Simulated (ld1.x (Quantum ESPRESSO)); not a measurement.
# A PAW potential for Cs, from input to tests

Aim: build the potential from the settings below, then test how well it stands in for the atom: other configurations, scattering, ghost states and the plane-wave cutoff that it needs.

The numbers are computed with ld1.x (Quantum ESPRESSO) 7.5 (PW91, fully relativistic, spin-unpolarised reference atom).

2 further runs of the same task are left out: 2 that didn't finish.

### Step 1. Settings

The settings as typed:

* element: caesium (Cs, Z = 55)
* type: PAW
* frozen core: [Kr] 4d10
* valence charge: 9
* reference configuration: 5s2 5p6 5d0 6s1 6p0
* partial waves: 5s (bound): rcut 2.35, rcutus 2.50 bohr; 6s (bound): rcut 2.35, rcutus 2.50 bohr; 5p (bound): rcut 2.75, rcutus 3.40 bohr; 6p (bound, empty): rcut 2.75, rcutus 3.40 bohr; 5d (bound, empty): rcut 3.35, rcutus 3.82 bohr; 5d channel at 3.35 Ry: rcut 3.35, rcutus 3.82 bohr
* local potential: all-electron potential smoothed inside 2.55 bohr (lloc = -1)
* core correction: a·sin(br)/r model core, default radius (core density twice the valence density)
* augmentation charge: BESSEL, radius 2.25 bohr

The outer shells as boxes (Hund's rule for the drawing; the calculation is spin-unpolarised):

```
[Kr] core
4d [↑↓][↑↓][↑↓][↑↓][↑↓]
5s [↑↓]
5p [↑↓][↑↓][↑↓]
5d [  ][  ][  ][  ][  ]
6s [↑ ]
6p [  ][  ][  ]
```

An earlier all-electron run gives the scale for the radii.

All-electron outer shells of the reference configuration (PW91, scalar-relativistic, ld1.x):

```
shell  level (eV)  outermost node (bohr)  outermost maximum (bohr)
   4p     -160.85                   0.35                      0.67
   4d      -74.31                   0.33                      0.72
   5s      -26.80                   0.82                      1.54
   5p      -13.57                   0.89                      1.79
   6s       -2.09                   2.11                      4.80
   6p       -0.76                   2.61                      6.64
   5d       -0.40                   1.06                      3.42
```

### Step 2. Generation

Cs.in

```
 &input
   title='Cs', zed=55., rel=2, dft='PW91', iswitch=3,
   config='[Xe] 5d0 6s1 6p0', rel_dist='average',
   nld=5, rlderiv=4.15, eminld=-4.0, emaxld=5.0, deld=0.02
 /
 &inputp
   pseudotype=3, lpaw=.true., tm=.true., lloc=-1, rcloc=2.55,
   nlcc=.true.,
   which_augfun='BESSEL', rmatch_augfun=2.25,
   file_pseudopw='Cs.UPF', file_wfcaegen='ae.wfc', file_wfcncgen='nc.wfc', file_beta='beta', file_chi='chi', file_wfcusgen='us.wfc'
 /
6
5S  1  0   2.00   0.00  2.35  2.50  0.0
6S  2  0   1.00   0.00  2.35  2.50  0.0
5P  2  1   6.00   0.00  2.75  3.40  0.0
6P  3  1   0.00   0.00  2.75  3.40  0.0
5D  3  2   0.00   0.00  3.35  3.82  0.0
5D  3  2   0.00   3.35  3.35  3.82  0.0
 &test
   configts(1)='5s2 5p6 5d0 6s1 6p0'
 /
```

Launch:

```
$ ld1.x < Cs.in > Cs.out
```

What the program wrote to Cs.out (without the banner and most projector matrices):

```text
     Program LD1 v.7.5
     --------------------------- All-electron run ----------------------------

     Cs
     dirac relativistic calculation

     atomic number is 55.00
     dft =PW91   lsd =0 sic =0 latt =0  beta=0.20 tr2=1.0E-14
     Exchange-correlation= PW91
                           (   1   4   2   2   0   0   0)
     mesh =1251 r(mesh) = 101.25750 a.u. xmin = -7.00 dx = 0.01250
     1 Ry =  13.60569312 eV, c = 137.03599908

     n l j   nl                  e(Ry)          e(Ha)          e(eV)
     Spin orbit split results
     1 0 0.5 1S 1( 2.00)     -2629.4772     -1314.7386    -35775.8595
     2 0 0.5 2S 1( 2.00)      -412.3123      -206.1561     -5609.7941
     2 1 0.5 2P 1( 2.00)      -387.9058      -193.9529     -5277.7274
     2 1 1.5 2P 1( 4.00)      -362.0042      -181.0021     -4925.3180
     3 0 0.5 3S 1( 2.00)       -85.7169       -42.8584     -1166.2374
     3 1 0.5 3P 1( 2.00)       -75.5215       -37.7608     -1027.5224
     3 1 1.5 3P 1( 4.00)       -70.5583       -35.2792      -959.9952
     4 0 0.5 4S 1( 2.00)       -16.1744        -8.0872      -220.0643
     4 1 0.5 4P 1( 2.00)       -12.5160        -6.2580      -170.2892
     4 1 1.5 4P 1( 4.00)       -11.5024        -5.7512      -156.4985
     3 2 1.5 3D 1( 4.00)       -52.6392       -26.3196      -716.1922
     3 2 2.5 3D 1( 6.00)       -51.5855       -25.7927      -701.8562
     5 0 0.5 5S 1( 2.00)        -1.9674        -0.9837       -26.7680
     5 1 0.5 5P 1( 2.00)        -1.0802        -0.5401       -14.6975
     5 1 1.5 5P 1( 4.00)        -0.9599        -0.4799       -13.0596
     4 2 1.5 4D 1( 4.00)        -5.5547        -2.7774       -75.5757
     4 2 2.5 4D 1( 6.00)        -5.3866        -2.6933       -73.2883
     5 2 1.5 5D 1( 0.00)        -0.0313        -0.0157        -0.4259
     5 2 2.5 5D 1( 0.00)        -0.0286        -0.0143        -0.3896
     6 0 0.5 6S 1( 1.00)        -0.1539        -0.0769        -2.0936
     6 1 0.5 6P 1( 0.00)        -0.0592        -0.0296        -0.8053
     6 1 1.5 6P 1( 0.00)        -0.0543        -0.0272        -0.7394
     Averaged results
     1 0     1S 1( 2.00)     -2629.4772     -1314.7386    -35775.8595
     2 0     2S 1( 2.00)      -412.3123      -206.1561     -5609.7941
     2 1     2P 1( 6.00)      -370.6381      -185.3190     -5042.7878
     3 0     3S 1( 2.00)       -85.7169       -42.8584     -1166.2374
     3 1     3P 1( 6.00)       -72.2127       -36.1064      -982.5042
     4 0     4S 1( 2.00)       -16.1744        -8.0872      -220.0643
     4 1     4P 1( 6.00)       -11.8403        -5.9201      -161.0954
     3 2     3D 1(10.00)       -52.0069       -26.0035      -707.5906
     5 0     5S 1( 2.00)        -1.9674        -0.9837       -26.7680
     5 1     5P 1( 6.00)        -1.0000        -0.5000       -13.6055
     4 2     4D 1(10.00)        -5.4538        -2.7269       -74.2033
     5 2     5D 1( 0.00)        -0.0297        -0.0149        -0.4041
     6 0     6S 1( 1.00)        -0.1539        -0.0769        -2.0936
     6 1     6P 1( 0.00)        -0.0560        -0.0280        -0.7614

     final scf error:  3.5E-15 reached in  33 iterations

     Etot =  -15582.649565 Ry,   -7791.324783 Ha, -212012.748027 eV

     Ekin =   16595.144382 Ry,    8297.572191 Ha,  225788.441795 eV
     Encl =  -37890.758631 Ry,  -18945.379315 Ha, -515530.034131 eV
     Eh   =    6100.442036 Ry,    3050.221018 Ha,   83000.742257 eV
     Exc  =    -387.477352 Ry,    -193.738676 Ha,   -5271.897949 eV

     normalization and overlap integrals

     s(1S/1S) =  1.000000  <r> =   0.0261  <r2> =    0.0009  r(max) =   0.0169
     s(2S/2S) =  1.000000  <r> =   0.1117  <r2> =    0.0148  r(max) =   0.0947
     s(2P/2P) =  1.000000  <r> =   0.0940  <r2> =    0.0109  r(max) =   0.0728
     s(2P/2P) =  1.000000  <r> =   0.0999  <r2> =    0.0122  r(max) =   0.0775
     s(3S/3S) =  1.000000  <r> =   0.2987  <r2> =    0.1021  r(max) =   0.2739
     s(3P/3P) =  1.000000  <r> =   0.2887  <r2> =    0.0969  r(max) =   0.2606
     s(3P/3P) =  1.000000  <r> =   0.3005  <r2> =    0.1047  r(max) =   0.2705
     s(4S/4S) =  1.000000  <r> =   0.6947  <r2> =    0.5449  r(max) =   0.6409
     s(4P/4P) =  1.000000  <r> =   0.7206  <r2> =    0.5912  r(max) =   0.6572
     s(4P/4P) =  1.000000  <r> =   0.7481  <r2> =    0.6371  r(max) =   0.6823
     s(3D/3D) =  1.000000  <r> =   0.2714  <r2> =    0.0871  r(max) =   0.2187
     s(3D/3D) =  1.000000  <r> =   0.2751  <r2> =    0.0894  r(max) =   0.2215
     s(5S/5S) =  1.000000  <r> =   1.7408  <r2> =    3.4181  r(max) =   1.5375
     s(5P/5P) =  1.000000  <r> =   2.0202  <r2> =    4.6596  r(max) =   1.7206
     s(5P/5P) =  1.000000  <r> =   2.1181  <r2> =    5.1281  r(max) =   1.8088
     s(4D/4D) =  1.000000  <r> =   0.8307  <r2> =    0.8039  r(max) =   0.7172
     s(4D/4D) =  1.000000  <r> =   0.8412  <r2> =    0.8242  r(max) =   0.7263
     s(5D/5D) =  1.000000  <r> =   6.1493  <r2> =   49.2273  r(max) =   3.3373
     s(5D/5D) =  1.000000  <r> =   6.3854  <r2> =   52.8576  r(max) =   3.5084
     s(6S/6S) =  1.000000  <r> =   5.7003  <r2> =   37.1846  r(max) =   4.7954
     s(6P/6P) =  1.000000  <r> =   7.9992  <r2> =   73.2466  r(max) =   6.4732
     s(6P/6P) =  1.000000  <r> =   8.3092  <r2> =   78.8063  r(max) =   6.7205

     ------------------------ End of All-electron run ------------------------

     --------------------- Generating PAW atomic setup --------------------

      Generating local potential from pseudized AE potential:
      Matching radius rcloc =   2.5500

      Local pseudo, rcloc= 2.567 Estimated cut-off energy=     3.80 Ry

      Computing core charge for nlcc:

       r > 1.26 : true rho core
       r < 1.26 : rho core = a sin(br)/r    a=  10.67  b=   2.16

      Integrated core pseudo-charge :   7.91

     Fully relativistic calculation: |psi|^2

     Wfc 5S LC norm =  0.99984654 SC norm =  0.00015345 missing  0.00000001
     Speed at rcutus      0.369 a.u.,  v/c =  0.002690,  (v/c)^2 = -0.00000724

     Wfc 6S LC norm =  0.99998672 SC norm =  0.00001237 missing  0.00000091
     Speed at rcutus      0.160 a.u.,  v/c =  0.001170,  (v/c)^2 =  0.00000137

     Wfc 5P LC norm =  0.99988616 SC norm =  0.00011381 missing  0.00000003
     Speed at rcutus      0.198 a.u.,  v/c =  0.001446,  (v/c)^2 = -0.00000209

     Wfc 5P LC norm =  0.99989612 SC norm =  0.00010375 missing  0.00000012
     Speed at rcutus      0.188 a.u.,  v/c =  0.001372,  (v/c)^2 = -0.00000188

     Wfc 6P LC norm =  0.99999398 SC norm =  0.00000570 missing  0.00000032
     Speed at rcutus      0.120 a.u.,  v/c =  0.000878,  (v/c)^2 =  0.00000077

     Wfc 6P LC norm =  0.99999441 SC norm =  0.00000449 missing  0.00000110
     Speed at rcutus      0.098 a.u.,  v/c =  0.000715,  (v/c)^2 =  0.00000051

     Wfc 5D LC norm =  0.99998494 SC norm =  0.00001475 missing  0.00000031
     Speed at rcutus      0.250 a.u.,  v/c =  0.001824,  (v/c)^2 =  0.00000333

     Wfc 5D LC norm =  0.99998621 SC norm =  0.00001169 missing  0.00000210
     Speed at rcutus      0.245 a.u.,  v/c =  0.001786,  (v/c)^2 =  0.00000319
      Wfc-us  5S rcutus= 2.503  Estimated cut-off energy=     8.51 Ry
      Wfc-us  6S rcutus= 2.503  Estimated cut-off energy=    16.39 Ry
      Wfc-us  5P rcutus= 3.379  Estimated cut-off energy=     7.52 Ry
      Wfc-us  5P rcutus= 3.379  Estimated cut-off energy=     7.45 Ry
      Wfc-us  6P rcutus= 3.379  Estimated cut-off energy=    14.00 Ry
      Wfc-us  6P rcutus= 3.379  Estimated cut-off energy=    13.75 Ry
      Wfc-us  5D rcutus= 3.829  Estimated cut-off energy=     7.59 Ry
      Wfc-us  5D rcutus= 3.829  Estimated cut-off energy=     7.58 Ry
      Wfc-us  5D rcutus= 3.829  Estimated cut-off energy=    10.38 Ry
      Wfc-us  5D rcutus= 3.829  Estimated cut-off energy=    10.30 Ry

     Required augmentation: BESSEL   radius:    2.250000
     Suggested rho cutoff for augmentation:  19.35 Ry

     Estimated PAW energy = -419.169914 Ryd

     The PAW screened D coefficients
     3.69434     1.13478     0.00000     0.00000     0.00000     0.00000
     0.00000     0.00000     0.00000     0.00000
     1.13478     0.34136     0.00000     0.00000     0.00000     0.00000
     0.00000     0.00000     0.00000     0.00000
     0.00000     0.00000    -0.11647     0.00000     0.29337     0.00000
     0.00000     0.00000     0.00000     0.00000
     0.00000     0.00000     0.00000     0.07883     0.00000     0.25654
     0.00000     0.00000     0.00000     0.00000
     0.00000     0.00000     0.29337     0.00000     0.11482     0.00000
     0.00000     0.00000     0.00000     0.00000
     0.00000     0.00000     0.00000     0.25654     0.00000     0.09141
     0.00000     0.00000     0.00000     0.00000
     0.00000     0.00000     0.00000     0.00000     0.00000     0.00000
     0.01060     0.00000     0.03183     0.00000
     0.00000     0.00000     0.00000     0.00000     0.00000     0.00000
     0.00000     0.01195     0.00000     0.03057
     0.00000     0.00000     0.00000     0.00000     0.00000     0.00000
     0.03183     0.00000     0.43948     0.00000
     0.00000     0.00000     0.00000     0.00000     0.00000     0.00000
     0.00000     0.03057     0.00000     0.43545

     The PAW descreened D coefficients (US)
     0.71000     0.14672     0.00000     0.00000     0.00000     0.00000
     0.00000     0.00000     0.00000     0.00000
     0.14672     0.01016     0.00000     0.00000     0.00000     0.00000
     0.00000     0.00000     0.00000     0.00000
     0.00000     0.00000     1.41814     0.00000    -0.26307     0.00000
     0.00000     0.00000     0.00000     0.00000
     0.00000     0.00000     0.00000     1.17781     0.00000    -0.17519
     0.00000     0.00000     0.00000     0.00000
     0.00000     0.00000    -0.26307     0.00000    -0.36590     0.00000
     0.00000     0.00000     0.00000     0.00000
     0.00000     0.00000     0.00000    -0.17519     0.00000    -0.23493
     0.00000     0.00000     0.00000     0.00000
     0.00000     0.00000     0.00000     0.00000     0.00000     0.00000
     0.19796     0.00000     0.63488     0.00000
     0.00000     0.00000     0.00000     0.00000     0.00000     0.00000
     0.00000     0.16802     0.00000     0.59511
     0.00000     0.00000     0.00000     0.00000     0.00000     0.00000
     0.63488     0.00000     0.91174     0.00000
     0.00000     0.00000     0.00000     0.00000     0.00000     0.00000
     0.00000     0.59511     0.00000     0.91819

     ------------------- End of pseudopotential generation -------------------

     [... the all-electron block is printed once more ...]


     Computing logarithmic derivative in   4.15344
     Computing logarithmic derivative in   4.15344
     Computing the partial wave expansion
     R is outside the sphere for l=    0 j= 0.50
     R is outside the sphere for l=    0 j= 0.50
     R is outside the sphere for l=    1 j= 0.50
     R is outside the sphere for l=    1 j= 0.50
     R is outside the sphere for l=    1 j= 1.50
     R is outside the sphere for l=    1 j= 1.50
     R is outside the sphere for l=    2 j= 1.50
     R is outside the sphere for l=    2 j= 1.50
     R is outside the sphere for l=    2 j= 2.50
     R is outside the sphere for l=    2 j= 2.50

     ---------------------- Testing the pseudopotential ----------------------

     Cs
     dirac relativistic calculation

     atomic number is 55.00   valence charge is  9.00
     dft = SLA  PW   GGX  GGC   lsd =0 sic =0 latt =0  beta=0.20 tr2=1.0E-14
     mesh =1251 r(mesh) = 101.25750 xmin = -7.00 dx = 0.01250

     n l  j  nl             e AE (Ry)       e PS (Ry)    De AE-PS (Ry)
     1 0 0.5 5S   1( 2.00)       -1.96741       -1.96741       -0.00000
     2 1 0.5 5P   1( 2.00)       -1.08024       -1.08024       -0.00000
     2 1 1.5 5P   1( 4.00)       -0.95986       -0.95986       -0.00000
     3 2 1.5 5D   1( 0.00)       -0.03131       -0.03130       -0.00000
     3 2 2.5 5D   1( 0.00)       -0.02863       -0.02863       -0.00000
     2 0 0.5 6S   1( 1.00)       -0.15387       -0.15387       -0.00000
     3 1 0.5 6P   1( 0.00)       -0.05919       -0.05919        0.00000
     3 1 1.5 6P   1( 0.00)       -0.05435       -0.05435        0.00000

     eps = 4.2E-15  iter = 32

     Etot =  -15582.649565 Ry,   -7791.324783 Ha, -212012.748027 eV
     Etotps =  -419.169914 Ry,    -209.584957 Ha,   -5703.097211 eV

     Ekin =      74.827658 Ry,      37.413829 Ha,    1018.082146 eV
     Encl =    -138.796458 Ry,     -69.398229 Ha,   -1888.422010 eV
     Ehrt =      32.276261 Ry,      16.138130 Ha,     439.140902 eV
     Ecxc =    -387.477374 Ry,    -193.738687 Ha,   -5271.898248 eV
     (Ecc =     -11.825335 Ry,      -5.912667 Ha,    -160.891875 eV)

     ---------------------- End of pseudopotential test ----------------------
```

Wall time 5 s (1 thread, shared host). This counts the later configuration tests of the new file too.

[end of part 1 of 2]
